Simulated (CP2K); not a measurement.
# C2H6AlF (SMILES [CH3][Al]([CH3])[F]): PM6

What is the vertical ionisation energy of C2H6AlF at PM6? 

The results are computed with CP2K 2026.2.

6 further runs of the same task are left out: 1 that didn't finish, 5 set aside as unsound or not needed.

### 1 The system as given

The species is C2H6AlF (10 atoms), meant as a singlet with charge 0. As SMILES, `[CH3][Al]([CH3])[F]`. The shape is that of a PBE0-D4/def2-TZVP optimisation.

Bond lengths: C1–Al2 1.943 Å, Al2–C3 1.942 Å, Al2–F4 1.659 Å, C1–H5 1.092 Å, C1–H6 1.095 Å, C1–H7 1.095 Å, C3–H8 1.095 Å, C3–H9 1.093 Å, C3–H10 1.095 Å. Some angles: C1–Al2–C3 126.3°, C1–Al2–F4 117.4°, C3–Al2–F4 116.3°, Al2–C1–H5 112.4°, Al2–C1–H6 110.9°, Al2–C1–H7 111.1°, Al2–C3–H8 110.9°, Al2–C3–H9 112.6°, Al2–C3–H10 110.9°, H5–C1–H6 107.9°.

### 2 A single-point energy at PM6

Contents of molecule.inp:

```
&GLOBAL
  PROJECT molecule
  RUN_TYPE ENERGY
  PRINT_LEVEL MEDIUM
&END

&FORCE_EVAL
  METHOD Quickstep
  &DFT
    &QS
      METHOD PM6
      EPS_DEFAULT 1.0E-10
      &SE
        &COULOMB
          CUTOFF [angstrom] 50
          RC_RANGE [angstrom] 0
        &END
        &EXCHANGE
          CUTOFF [angstrom] 50
          RC_RANGE [angstrom] 0
        &END
      &END
    &END
    &POISSON
      PERIODIC NONE
      POISSON_SOLVER ANALYTIC
    &END
    &SCF
      SCF_GUESS ATOMIC
      EPS_SCF 1.0E-06
      MAX_SCF 30
      &OT
        MINIMIZER DIIS
        PRECONDITIONER FULL_ALL
      &END
      &OUTER_SCF
        EPS_SCF 1.0E-06
        MAX_SCF 8
      &END
    &END
    &PRINT
      &MOMENTS
        PERIODIC F
        REFERENCE COM
        MAX_MOMENT 1
      &END
      &MO_CUBES
        NLUMO 3
        NHOMO -1
        WRITE_CUBE F
      &END
      &HIRSHFELD OFF
      &END
    &END
  &END
  &SUBSYS
    &CELL
      ABC 14.8 15.7 15.6
      PERIODIC NONE
    &END
    &COORD
      C     -0.566700     1.412600    -0.858500
      Al    -0.288600    -0.445300    -0.364300
      C      0.794700    -1.093100     1.112200
      F     -1.047300    -1.600600    -1.281300
      H     -1.184400     1.517100    -1.752900
      H     -1.054000     1.963400    -0.046800
      H      0.387100     1.917300    -1.043800
      H      0.189400    -1.676700     1.813200
      H      1.269800    -0.283800     1.672000
      H      1.583200    -1.762300     0.753400
    &END
    &TOPOLOGY
      &CENTER_COORDINATES
      &END
    &END
  &END
&END
```

Started as:

```bash
$ OMP_NUM_THREADS=1 cp2k.psmp -i molecule.inp > molecule.out 2>&1
```

The log of the run:

```text
CP2K| version string:                                       CP2K version 2026.2
[...]
 GLOBAL| Method name                                                        CP2K
[...]
 GLOBAL| Run type                                                         ENERGY
[...]
                             - Atoms:                                         10
[...]
                             - Spherical basis functions:                     27
[...]
 Number of electrons:                                                         24
[...]
     1 OT DIIS     0.15E+00    0.0     0.29889369       -26.3935341629 -2.64E+01
[...]
     7 OT DIIS     0.15E+00    0.0     0.00000078       -31.3041917991 -3.41E-10
  *** SCF run converged in     7 steps ***
  Core-core repulsion energy [eV]:                           1260.54515455004912
  Core Hamiltonian energy [eV]:                             -1432.77826119434712
  Two-electron integral energy [eV]:                        -1359.19454544132100
  Electronic energy [eV]:                                   -2112.37553391500751
  Total energy [eV]:                                         -851.83037936495850
  Atomic reference energy [eV]:                               846.74779789017589
  Heat of formation [kcal/mol]:                              -117.20712249504764
[...]
 SE_DIPOLE| Moment [Debye]         -1.11195922      -1.65454349      -1.35656799
 SE_DIPOLE| Derivative [a.u.]       0.00000000       0.00000000       0.00000000
 *** WARNING in qs_scf_post_se.F:140 :: Printing of MO cube files not ***
 *** implemented for Semi-Empirical method.                           ***
 ENERGY| Total FORCE_EVAL ( QS ) energy [hartree]            -31.304191799114214
[...]
```

Run time: 1.3 s. Hardware: 1 thread of Intel Xeon at 2.70GHz, shared host; peak memory 0.19 GiB.

### 3 The doublet cation at the same level

Contents of calc.inp:

```
&force_eval
 method QS
 &dft
  charge 1
  multiplicity 2
  lsd T
  ! Quickstep
  &qs
   method PM6
   eps_default 1.0E-10
   &se
    &coulomb
     cutoff [angstrom] 50
     rc_range [angstrom] 0
    &end coulomb
    &exchange
     cutoff [angstrom] 50
     rc_range [angstrom] 0
    &end exchange
   &end se
  &end qs
  &poisson
   periodic NONE
   poisson_solver ANALYTIC
  &end poisson
  ! SCF settings
  &scf
   scf_guess ATOMIC
   eps_scf 1.0E-06
   max_scf 30
   &ot
    minimizer DIIS
    preconditioner FULL_ALL
   &end ot
   &outer_scf
    eps_scf 1.0E-06
    max_scf 8
   &end outer_scf
  &end scf
  ! extra output
  &print
   &moments
    periodic F
    reference COM
    max_moment 1
   &end moments
   &mo_cubes
    nlumo 3
    nhomo -1
    write_cube F
   &end mo_cubes
   &hirshfeld OFF
   &end hirshfeld
  &end print
 &end dft
 &subsys
  &cell
   abc 14.8 15.7 15.6
   periodic NONE
  &end cell
  &coord
   C     -0.566700     1.412600    -0.858500
   Al    -0.288600    -0.445300    -0.364300
   C      0.794700    -1.093100     1.112200
   F     -1.047300    -1.600600    -1.281300
   H     -1.184400     1.517100    -1.752900
   H     -1.054000     1.963400    -0.046800
   H      0.387100     1.917300    -1.043800
   H      0.189400    -1.676700     1.813200
   H      1.269800    -0.283800     1.672000
   H      1.583200    -1.762300     0.753400
  &end coord
  &topology
   &center_coordinates
   &end center_coordinates
  &end topology
 &end subsys
&end force_eval
&global
 project calc
 run_type ENERGY
 print_level MEDIUM
&end global
```

Started as:

```bash
$ OMP_NUM_THREADS=1 cp2k.psmp -i calc.inp -o calc.out
```

The log of the run:

```text
CP2K| version string:                                       CP2K version 2026.2
[...]
 GLOBAL| Method name                                                        CP2K
[...]
 GLOBAL| Run type                                                         ENERGY
[...]
                             - Atoms:                                         10
[...]
                             - Spherical basis functions:                     27
[...]
 Number of electrons:                                                         12
[...]
     1 OT DIIS     0.15E+00    0.0     0.15254804       -26.0412461984 -2.60E+01
[...]
    11 OT DIIS     0.15E+00    0.0     0.00000046       -30.9151728213 -9.78E-10
  *** SCF run converged in    11 steps ***
  Core-core repulsion energy [eV]:                           1260.54515455004912
  Core Hamiltonian energy [eV]:                             -1401.20651577035687
  Two-electron integral energy [eV]:                        -1401.16654682460307
  Electronic energy [eV]:                                   -2101.78978918265830
  Total energy [eV]:                                         -841.24463463260940
  Atomic reference energy [eV]:                               846.74779789017589
  Heat of formation [kcal/mol]:                               126.90596958259680
[...]
 SE_DIPOLE| Moment [Debye]         -2.51426421      -3.69642224      -3.06373972
 SE_DIPOLE| Derivative [a.u.]       0.00000000       0.00000000       0.00000000
 *** WARNING in qs_scf_post_se.F:140 :: Printing of MO cube files not ***
 *** implemented for Semi-Empirical method.                           ***
 ENERGY| Total FORCE_EVAL ( QS ) energy [hartree]            -30.915172821316119
[...]
```

Wall time 1.7 s (1 thread of Intel Xeon at 2.70GHz, shared host); peak memory 0.19 GiB.

### 4 What came out

At PM6:

| quantity | value |
| --- | --- |
| singlet C2H6AlF: total energy | -31.30419 Eh |
| singlet C2H6AlF: dipole moment | 2.41 D |
| singlet C2H6AlF: heat of formation | -117.2 kcal/mol |
| doublet cation: total energy | -30.91517 Eh |
| doublet cation: heat of formation | 126.9 kcal/mol |
| vertical ionisation energy (to the doublet cation) | 10.586 eV |

What this shows: The vertical ionisation energy comes to 10.59 eV (244 kcal/mol).
